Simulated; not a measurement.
# Cs3C5: from a guess to a relaxed structure, part 2 of 3

Aim: relax a trial structure of Cs3C5 and see where it ends.

DFT PBE, scalar-relativistic, plane waves, PAW.

### Step 4. Rough relaxation on the coarse mesh

Contents of input.yaml:

```yaml
crystal:
  lattice:
    - [6.44957438, 0.0, 0.0]
    - [0.0, 6.44957438, 0.0]
    - [0.0, 0.0, 6.44957438]
  atoms:
    - { symbol: Cs, position: [0.5, 0.0, 0.0] }
    - { symbol: Cs, position: [0.0, 0.5, 0.0] }
    - { symbol: Cs, position: [0.0, 0.0, 0.5] }
    - { symbol: C, position: [0.0, 0.0, 0.0], spin: 1.0 }
    - { symbol: C, position: [0.0, 0.5, 0.5], spin: 1.0 }
    - { symbol: C, position: [0.5, 0.0, 0.5], spin: 1.0 }
    - { symbol: C, position: [0.5, 0.5, 0.0], spin: 1.0 }
    - { symbol: C, position: [0.5, 0.5, 0.5], spin: 1.0 }
basis:
  ecutwfc: 420
kpoints:
  mp_grid: { grid: [4, 4, 4] }
hamiltonian:
  xc: pbe
scf:
  occupations: { method: gaussian, width: 0.1 }
  lower_state_search: "off"
output:
  forces: true
  stress: true
  eigenvalues: true
  populations: true
magnetization:
  spin_polarized: true
relax:
  adjacent_minimum: "off"
  f_tol: 0.04
  max_steps: 70
  cell: { stress_tol: 0.4 }
```

Started as:

```
dft run input.yaml --threads 1 --pin off --max-ram 2048MiB --backend cpu --events-out ev --progress --plain --runs-dir out
```

Standard output:

```text
Warning: RAYON_NUM_THREADS=1 ignored (pool sized by the plan → 1); use --threads N
Engine: dft, aarch64-unknown-linux-gnu
Pseudopotentials: kind: paw
Pseudopotential: Cs, paw, valence charge 9, recommended cutoff 420 eV (normal), Cs.paw
Pseudopotential: C, paw, valence charge 4, recommended cutoff 420 eV (normal), C.paw
Functional definition: PBE
  parameter kappa = 0.804
  parameter beta = 0.06672455060314922
  exchange = pbe_x(kappa = kappa, mu = beta*pi^2/3)
  correlation = pbe_c(beta = beta)
Crystal: 8 atoms, lattice volume = 268.283 Å³
Basis set: ecut = 420 eV, 5257 PW (Γ), exchange–correlation on 90×90×90 points (8 copies of the dense FFT grid, shifted against one another)
Bands: 34, of which v1, the nominal top of the filled ones, is band 24 counted from 1 (23 counted from 0)
Symmetry: 48 space group operations
Space group: Pm-3m (ITA 221), of the structure as read, at distance tolerance 6.4e-5 Å
Magnetic group: BNS 221.92 (UNI 1594), of the structure as read, at distance tolerance 6.4e-5 Å
k-points: 10 of 64
Non-local potential: Cs, projectors of the file, l = 0: 3, l = 1: 2, l = 2: 2, l = 3: 2
Non-local potential: C, projectors of the file, l = 0: 2, l = 1: 2, l = 2: 1
PAW form: soft (Blöchl's): semilocal exchange-correlation on the pseudo side does not see the compensation charge
PAW one-centre angular grid: Cs, 194 points (default); XC on 64 Gauss nodes
PAW one-centre angular grid: C, 110 points (default); XC on 64 Gauss nodes
Initial density: superposition of atomic densities (chi_scale 0.1, normalization cell, long waves kept (reshape's long-wave potential 0.04 eV rms))
Starting moments: Σ|m| = 5 μB on 5 of 8 sites
Initial wavefunctions: pseudopotential atomic-orbital guess
Functional: x = pbe(κ = 0.804, μ = 0.2195149727645171), c = pbe(β = 0.06672455060314922)
SCF iter   1: F=—  HF=-18242.719086 eV  |F-HF|=—  |Δ(HF+E_count)|=         —  Δρ=4.82e-2 (↑4.09e-2 ↓4.82e-2)  dr2=6.78e1  dr2_m=9.46e-1  M=6.799 μB ∫|m|=6.915 μB  β_m=0.30  ethr=3.10e-3  ⟨swp⟩=8.8  Hψ=3184  notcnv=0
preconditioner: auto → Kerker (q_TF=auto, 2.041 Å⁻¹)  [metal: Δε(μ)=0.020 eV  Ē_g=8.124 eV  σ=0.100 eV  W_gap=0.11  n_scr=32 (ndim 8)  ℏωp=14.5 eV  f_vac=0.000  D(μ)=12.90/eV (n_scr^D=122)]
spin=Collinear: Kerker preconditioning applied to the charge; magnetization (m = ρ↑ − ρ↓) channel mixes plain (no charge-response kernel on spin).
SCF iter   2: F=—  HF=-18239.336822 eV  |F-HF|=—  |Δ(HF+E_count)|=    3.38e0  Δρ=4.38e-2 (↑4.38e-2 ↓2.31e-2)  dr2=2.77e1  dr2_m=6.69e-1  M=6.518 μB ∫|m|=6.523 μB  β_m=0.30  ethr=3.10e-3  ⟨swp⟩=3.0  Hψ=1342  notcnv=0  defer=36
SCF iter   3: F=—  HF=-18237.945807 eV  |F-HF|=—  |Δ(HF+E_count)|=    1.39e0  Δρ=2.02e-2 (↑2.02e-2 ↓1.61e-2)  dr2=7.17e0  dr2_m=4.72e-1  M=8.294 μB ∫|m|=8.295 μB  β_m=0.30  ethr=3.10e-3  ⟨swp⟩=2.5  Hψ=1232  notcnv=0  defer=37
SCF iter   4: F=—  HF=-18238.172880 eV  |F-HF|=—  |Δ(HF+E_count)|=   2.27e-1  Δρ=2.67e-2 (↑2.10e-2 ↓2.67e-2)  dr2=1.06e1  dr2_m=3.62e-1  M=8.368 μB ∫|m|=8.369 μB  β_m=0.30  ethr=3.10e-3  ⟨swp⟩=2.2  Hψ=963  notcnv=0  defer=34
SCF iter   5: F=—  HF=-18243.868826 eV  |F-HF|=—  |Δ(HF+E_count)|=    5.70e0  Δρ=4.48e-2 (↑4.48e-2 ↓2.81e-2)  dr2=3.60e1  dr2_m=9.68e-1  M=10.053 μB ∫|m|=10.054 μB  β_m=0.30  ethr=3.10e-3  ⟨swp⟩=3.1  Hψ=1323  notcnv=0  defer=49
SCF iter   6: F=—  HF=-18241.169069 eV  |F-HF|=—  |Δ(HF+E_count)|=    2.70e0  Δρ=4.20e-2 (↑4.20e-2 ↓2.34e-2)  dr2=2.50e1  dr2_m=9.57e-1  M=11.000 μB ∫|m|=11.002 μB  β_m=0.30  ethr=3.10e-3  ⟨swp⟩=2.5  Hψ=1156  notcnv=0  defer=54
SCF iter   7: F=—  HF=-18238.832108 eV  |F-HF|=—  |Δ(HF+E_count)|=    2.34e0  Δρ=2.55e-2 (↑2.55e-2 ↓1.41e-2)  dr2=5.83e0  dr2_m=6.09e-1  M=10.999 μB ∫|m|=11.000 μB  β_m=0.30  ethr=3.10e-3  ⟨swp⟩=2.6  Hψ=1248  notcnv=0  defer=50
SCF iter   8: F=—  HF=-18243.312446 eV  |F-HF|=—  |Δ(HF+E_count)|=    4.48e0  Δρ=5.55e-2 (↑5.55e-2 ↓5.53e-2)  dr2=6.95e1  dr2_m=8.08e-1  M=7.000 μB ∫|m|=7.302 μB  β_m=0.30  ethr=3.10e-3  ⟨swp⟩=3.2  Hψ=1523  notcnv=0  defer=54
SCF iter   9: F=—  HF=-18238.995757 eV  |F-HF|=—  |Δ(HF+E_count)|=    4.32e0  Δρ=2.09e-2 (↑2.09e-2 ↓1.28e-2)  dr2=3.54e0  dr2_m=4.41e-1  M=10.878 μB ∫|m|=10.880 μB  β_m=0.30  ethr=3.10e-3  ⟨swp⟩=3.2  Hψ=1304  notcnv=0  defer=42
SCF iter  10: F=—  HF=-18238.911582 eV  |F-HF|=—  |Δ(HF+E_count)|=   8.42e-2  Δρ=1.13e-2 (↑1.13e-2 ↓6.54e-3)  dr2=2.67e-1  dr2_m=1.85e-1  M=9.956 μB ∫|m|=10.228 μB  β_m=0.30  ethr=3.10e-3  ⟨swp⟩=1.2  Hψ=844  notcnv=0  defer=42
SCF iter  11: F=—  HF=-18239.024410 eV  |F-HF|=—  |Δ(HF+E_count)|=   1.13e-1  Δρ=1.44e-2 (↑1.01e-2 ↓1.44e-2)  dr2=1.51e0  dr2_m=2.45e-1  M=8.720 μB ∫|m|=9.841 μB  β_m=0.30  ethr=5.68e-4  ⟨swp⟩=2.0  Hψ=716  notcnv=0  defer=57
SCF iter  12: F=—  HF=-18239.059640 eV  |F-HF|=—  |Δ(HF+E_count)|=   3.52e-2  Δρ=1.04e-2 (↑6.68e-3 ↓1.04e-2)  dr2=4.70e-1  dr2_m=1.42e-1  M=8.867 μB ∫|m|=10.105 μB  β_m=0.30  ethr=5.68e-4  ⟨swp⟩=1.4  Hψ=822  notcnv=0  defer=40
SCF iter  13: F=—  HF=-18239.159013 eV  |F-HF|=—  |Δ(HF+E_count)|=   9.94e-2  Δρ=1.19e-2 (↑1.19e-2 ↓1.09e-2)  dr2=1.68e0  dr2_m=1.85e-1  M=8.609 μB ∫|m|=10.210 μB  β_m=0.30  ethr=5.68e-4  ⟨swp⟩=1.9  Hψ=916  notcnv=0  defer=42
SCF iter  14: F=—  HF=-18239.128056 eV  |F-HF|=—  |Δ(HF+E_count)|=   3.10e-2  Δρ=5.38e-3 (↑5.38e-3 ↓5.21e-3)  dr2=7.42e-3  dr2_m=6.75e-2  M=8.951 μB ∫|m|=10.468 μB  β_m=1.00  ethr=5.68e-4  ⟨swp⟩=2.1  Hψ=1033  notcnv=0  defer=41
SCF iter  15: F=—  HF=-18239.238954 eV  |F-HF|=—  |Δ(HF+E_count)|=   1.11e-1  Δρ=5.51e-3 (↑5.51e-3 ↓5.50e-3)  dr2=2.59e-1  dr2_m=5.24e-2  M=8.497 μB ∫|m|=10.641 μB  β_m=0.30  ethr=1.58e-5  ⟨swp⟩=2.2  Hψ=1276  notcnv=0  defer=42
SCF iter  16: F=—  HF=-18239.246579 eV  |F-HF|=—  |Δ(HF+E_count)|=   7.63e-3  Δρ=4.42e-3 (↑4.18e-3 ↓4.42e-3)  dr2=1.55e-1  dr2_m=3.28e-2  M=8.501 μB ∫|m|=10.716 μB  β_m=0.30  ethr=1.58e-5  ⟨swp⟩=2.0  Hψ=939  notcnv=0  defer=45
Mixer restart at iter 16: flushing history
spin-set hold released at iteration 16 (site moments' squared step at or under half its running peak, from the soft ceiling on): the magnetisation degrees of freedom join the quasi-Newton model from the next iteration; the mixer history was flushed
SCF iter  17: F=—  HF=-18239.247602 eV  |F-HF|=—  |Δ(HF+E_count)|=   1.02e-3  Δρ=3.55e-3 (↑3.55e-3 ↓1.76e-3)  dr2=2.09e-2  dr2_m=1.61e-2  M=8.595 μB ∫|m|=10.803 μB  β_m=0.29  ethr=1.58e-5  ⟨swp⟩=2.0  Hψ=1063  notcnv=0  defer=44
SCF iter  18: F=—  HF=-18239.254121 eV  |F-HF|=—  |Δ(HF+E_count)|=   6.52e-3  Δρ=2.63e-3 (↑2.28e-3 ↓2.63e-3)  dr2=9.45e-3  dr2_m=1.42e-2  M=8.519 μB ∫|m|=10.834 μB  β_m=0.12  ethr=1.58e-5  ⟨swp⟩=1.6  Hψ=729  notcnv=0  defer=46
SCF iter  19: F=—  HF=-18239.260569 eV  |F-HF|=—  |Δ(HF+E_count)|=   6.45e-3  Δρ=2.16e-3 (↑2.16e-3 ↓2.00e-3)  dr2=2.37e-3  dr2_m=1.02e-2  M=8.517 μB ∫|m|=10.879 μB  β_m=0.17  ethr=1.58e-5  ⟨swp⟩=1.4  Hψ=689  notcnv=0  defer=46
SCF iter  20: F=—  HF=-18239.272470 eV  |F-HF|=—  |Δ(HF+E_count)|=   1.19e-2  Δρ=1.62e-3 (↑1.62e-3 ↓1.01e-3)  dr2=5.26e-3  dr2_m=3.82e-3  M=8.500 μB ∫|m|=10.973 μB  β_m=0.26  ethr=5.04e-6  ⟨swp⟩=2.0  Hψ=907  notcnv=0  defer=43
SCF iter  21: F=—  HF=-18239.281075 eV  |F-HF|=—  |Δ(HF+E_count)|=   8.60e-3  Δρ=4.16e-4 (↑4.16e-4 ↓3.93e-4)  dr2=4.23e-3  dr2_m=1.41e-4  M=8.384 μB ∫|m|=11.129 μB  β_m=0.28  ethr=5.04e-6  ⟨swp⟩=2.0  Hψ=1024  notcnv=0  defer=45
SCF iter  22: F=—  HF=-18239.280981 eV  |F-HF|=—  |Δ(HF+E_count)|=   9.43e-5  Δρ=3.49e-4 (↑3.49e-4 ↓1.50e-4)  dr2=2.05e-3  dr2_m=7.19e-5  M=8.398 μB ∫|m|=11.134 μB  β_m=0.35  ethr=5.04e-6  ⟨swp⟩=1.0  Hψ=638  notcnv=0  defer=45
SCF iter  23: F=—  HF=-18239.280947 eV  |F-HF|=—  |Δ(HF+E_count)|=   3.36e-5  Δρ=2.32e-4 (↑2.32e-4 ↓5.84e-5)  dr2=2.34e-4  dr2_m=4.28e-5  M=8.433 μB ∫|m|=11.120 μB  β_m=0.67  ethr=4.35e-6  ⟨swp⟩=1.6  Hψ=638  notcnv=0  defer=45
SCF iter  24: F=—  HF=-18239.280993 eV  |F-HF|=—  |Δ(HF+E_count)|=   4.65e-5  Δρ=1.60e-4 (↑1.60e-4 ↓2.18e-5)  dr2=1.86e-4  dr2_m=1.55e-5  M=8.431 μB ∫|m|=11.127 μB  β_m=0.84  ethr=4.98e-7  ⟨swp⟩=1.6  Hψ=676  notcnv=0  defer=45
SCF iter  25: F=—  HF=-18239.280998 eV  |F-HF|=—  |Δ(HF+E_count)|=   4.55e-6  Δρ=2.17e-5 (↑2.17e-5 ↓6.29e-6)  dr2=4.23e-6  dr2_m=2.22e-7  M=8.427 μB ∫|m|=11.132 μB  β_m=0.92  ethr=3.95e-7  ⟨swp⟩=1.4  Hψ=635  notcnv=0  defer=45
SCF iter  26: F=—  HF=-18239.281085 eV  |F-HF|=—  |Δ(HF+E_count)|=   8.68e-5  Δρ=6.42e-6 (↑6.42e-6 ↓2.99e-6)  dr2=3.58e-7  dr2_m=3.28e-8  M=8.426 μB ∫|m|=11.133 μB  β_m=0.96  ethr=9.00e-9  ⟨swp⟩=2.0  Hψ=1066  notcnv=0  defer=53
SCF iter  27: F=—  HF=-18239.281085 eV  |F-HF|=—  |Δ(HF+E_count)|=   1.66e-7  Δρ=2.93e-6 (↑2.93e-6 ↓2.86e-6)  dr2=1.64e-7  dr2_m=9.88e-9  M=8.426 μB ∫|m|=11.133 μB  β_m=0.98  ethr=7.62e-10  ⟨swp⟩=2.5  Hψ=938  notcnv=0  defer=53
SCF iter  28: F=-18239.281085 eV  HF=-18239.281085 eV  |F-HF|=8.52e-9  |Δ(HF+E_count)|=   1.23e-8  Δρ=1.00e-6 (↑5.83e-7 ↓1.00e-6)  dr2=1.17e-8  dr2_m=7.72e-10  M=8.426 μB ∫|m|=11.133 μB  ethr=2.13e-10  ⟨swp⟩=11.1  Hψ=2819  notcnv=0
SCF 1 converged in 28 iterations: F = -18239.281085 eV  dr2 = 1.17e-8
relax step   1: F+E_penalty+E_count = -18239.28108492 eV  Δ(F+E_penalty+E_count) = +0.000e0 eV  max|allowed force component| = 5.871e-30 eV/Å  Δτ_max = 0.0000 Å  P = -0.528 GPa  Ω = 268.283 Å³  (28 SCF iters, dr2 threshold 1.00e-7 eV, accepted)
[... 19 lines left out ...]
relax step   2: F+E_penalty+E_count = -18239.30927766 eV  Δ(F+E_penalty+E_count) = -2.819e-2 eV  max|allowed force component| = 1.228e-30 eV/Å  Δτ_max = 0.0000 Å  P = -0.275 GPa  Ω = 259.090 Å³  energy of the carried Pulay correction = +4.874e-3 eV  (9 SCF iters, dr2 threshold 6.97e-7 eV, accepted)
[... 11 lines left out ...]
relax step   3: F+E_penalty+E_count = -18239.30520187 eV  Δ(F+E_penalty+E_count) = +4.076e-3 eV  max|allowed force component| = 2.350e-30 eV/Å  Δτ_max = 0.0000 Å  P = -0.299 GPa  Ω = 259.090 Å³  stress off target by 2.99e-1 GPa  SCF on the basis re-selected at this cell (its energy is not comparable with the rows above)  (5 SCF iters)
basis re-selected at this cell: Δ(F+E_penalty+E_count) = +4.076e-3 eV, ΔP = -0.024 GPa vs the last step (what re-selecting the basis moved, of the pressure what is left beyond the Pulay correction that the steps carried, after the strain that the cell walked since its last selection, with what the two solves' SCF thresholds leave and, on support functions, any second-order correction that the steps lacked; it is no measure of the basis error at this ecutwfc). This SCF's stress stands 2.99e-1 GPa from its target on what of the cell is left free (relax.cell.stress_tol is 4.00e-1 GPa) and its largest allowed force component is 2.35e-30 eV/Å (relax.f_tol is 4.00e-2 eV/Å): within both
SCF converged after 5 iterations
Magnetization: 8.4253 μB (27.7127 up, 19.2873 down)
Absolute magnetization: 11.0002 μB (∫|ρ↑−ρ↓|, with the PAW one-centre terms)
Spin contamination: 0.9226 ħ² per cell (⟨S²⟩ above its minimum at these occupations)
Per-site moments (μB) at R_I (Å): [(0.12428307244234035, 1.3148545899547226), (0.12428307244234092, 1.3148545899547226), (0.12428307244234062, 1.3148545899547226), (2.2748878425706844, 1.3148545899547226), (1.8896098677736486, 1.3148545899547226), (1.8896098677736501, 1.3148545899547226), (1.8896098677736513, 1.3148545899547226), (-1.2031255560944758, 1.3148545899547226)]
Free energy (F): -18239.305202 eV
Harris-Foulkes:  -18239.305202 eV  (|F-HF|=2.10e-9)
Internal energy: -18239.248529 eV  (E = F + TS)
E sigma→0 (E₀):  -18239.276866 eV
Entropy (-TS):   -0.056672 eV (-7.084 meV/atom)
Fermi energy:    2.506499 eV
--- Per-component energies (eV) ---
  E_band       = -223.365653
  E_kinetic    = 813.936822
  E_local      = -1316.955527  (includes V_loc(G=0)·N_el)
  E_nonlocal   = 234.596965
  E_hartree    = 392.501194
  E_xc         = -746.412167
  E_vxc        = -653.766153  (∫ρ·V_xc dr)
  E_paw        = -15688.536744  (= ΣΔE_a)
  E_vpaw       = -86.180817  (= ΣTr[D̂ρ^β])
  E_aug_tail   = 0.000008  (compensation charges beyond the density's cutoff)
  E_ewald      = -1928.379080
  E_smearing   = -0.056672  (= −TS)
  E_closure    = 0.000000  (closes the sum)
  Σ components = -18239.305202   (vs F -18239.305202, Δ=0.00e0)
--- Forces (eV/Å), atoms counted from 1 ---
  atom   1  Cs     0.00000000     0.00000000     0.00000000
  atom   2  Cs     0.00000000     0.00000000     0.00000000
  atom   3  Cs    -0.00000000    -0.00000000     0.00000000
  atom   4  C      0.00000000     0.00000000    -0.00000000
  atom   5  C      0.00000000     0.00000000     0.00000000
  atom   6  C      0.00000000     0.00000000    -0.00000000
  atom   7  C      0.00000000    -0.00000000     0.00000000
  atom   8  C      0.00000000    -0.00000000    -0.00000000
  max |Σ_I F_I| component: 7.53e-30 eV/Å
--- Stress (GPa, compression-positive) ---
       -0.298677       0.000000       0.000000
        0.000000      -0.298677       0.000000
        0.000000       0.000000      -0.298677
  P = ⅓ Tr σ = -0.2987 GPa (-2.987 kbar)
--- Band table (eV; the first three rows and the last of 20) ---
  k-point 0 ↑: bands = ["-18.3342", "-18.2399", "-18.2399", "-6.4720", "-6.4587", "-6.2640", "-6.2640", "-5.6324", "-5.6324", "-5.6324", "-5.2104", "-5.2104", "-5.2104", "-5.0120", "-5.0120", "-5.0120", "-3.8220", "1.9298", "1.9298", "1.9298", "2.4389", "2.4389", "2.4389", "2.5119", "2.5119", "2.5119", "2.5657", "2.5657", "2.5657", "5.2550", "5.2550", "5.2550", "6.3467", "6.3467"]
[... 3 lines left out ...]
--- Relaxed structure (2 steps of the walk, 2 accepted, 1 SCFs on fresh bases) ---
  F+E_penalty+E_count = -18239.30520187 eV   max|allowed force component| = 2.350e-30 eV/Å   (the final SCF, on the basis selected at the relaxed cell)
  cell:  # Å, volume = 259.0904 Å³
    - [6.375052557356231, -3.209883240645393e-35, 0.0]
    - [-3.209883240645393e-35, 6.375052557356231, 1.2839532962581572e-34]
    - [0.0, 1.2839532962581572e-34, 6.375052557356231]
  atoms:
    - { symbol: Cs, position: [0.5, -5.849078291565761e-47, -1.6408404886793549e-47] }
    - { symbol: Cs, position: [-2.6677833448637613e-46, 0.5, -1.6406766172900943e-47] }
    - { symbol: Cs, position: [-2.7130448769715536e-46, -5.00020821964048e-47, 0.5] }
    - { symbol: C, position: [-6.243680962957475e-46, -4.321351459409852e-47, -6.846265487248342e-47] }
    - { symbol: C, position: [-4.498229597526289e-47, 0.5, 0.5] }
    - { symbol: C, position: [0.5, -2.473643739190327e-48, 0.5] }
    - { symbol: C, position: [0.5, 0.5, 4.0174326357395793e-47] }
    - { symbol: C, position: [0.5, 0.5, 0.5] }
--- Löwdin populations: 8 sites ---
  site symbol       q [e]    m [muB]
     0     Cs      8.1380     0.0838
     1     Cs      8.1380     0.0838
     2     Cs      8.1380     0.0838
     3      C      4.6962     2.7256
     4      C      4.4784     2.2347
     5      C      4.4784     2.2347
     6      C      4.4784     2.2347
     7      C      4.2223    -1.4080
  spilling = 0.004945 (of n_electrons = 47.000000)
```

Run time: 42 s. Hardware: 1 thread of Arm Neoverse V2, shared host; peak memory 0.56 GiB.

The steps of the relaxation:

| step | E - E(step 1) (eV/cell) | largest force component (eV/Å) | pressure (GPa) | volume (Å³) |
| --- | --- | --- | --- | --- |
| 1 | 0.0000 | 0.0000 | -0.53 | 268.28 |
| 2 | -0.0282 | 0.0000 | -0.27 | 259.09 |
| 3 | -0.0241 | 0.0000 | -0.30 | 259.09 |

Step 1 is the start. Step 3 repeats the geometry before it on a plane-wave basis chosen anew for that cell, so its energy need not be comparable with the rows above.

|  | before | after | change |
| --- | --- | --- | --- |
| a (Å) | 6.450 | 6.375 | -1.2 % |
| b (Å) | 6.450 | 6.375 | -1.2 % |
| c (Å) | 6.450 | 6.375 | -1.2 % |
| volume (Å³/atom) | 33.54 | 32.39 | -3.4 % |
| shortest distance (Å) | 3.225 | 3.188 | -1.2 % |
| space group (0.01 Å) | Pm-3m | Pm-3m | same |

Forces and stress were held to the start's 48 operations: a distortion of lower symmetry was not tested.

By site:

```csv
atom,moment in the atom's sphere (μB),Löwdin electrons
Cs1,0.12,8.14
Cs2,0.12,8.14
Cs3,0.12,8.14
C4,2.27,4.70
C5,1.89,4.48
C6,1.89,4.48
C7,1.89,4.48
C8,-1.20,4.22
```

The Löwdin counts miss 0.23 of the 47 electrons, which the atomic orbitals do not span, so they are no charges.

(Part 2 of 3 ends here.)
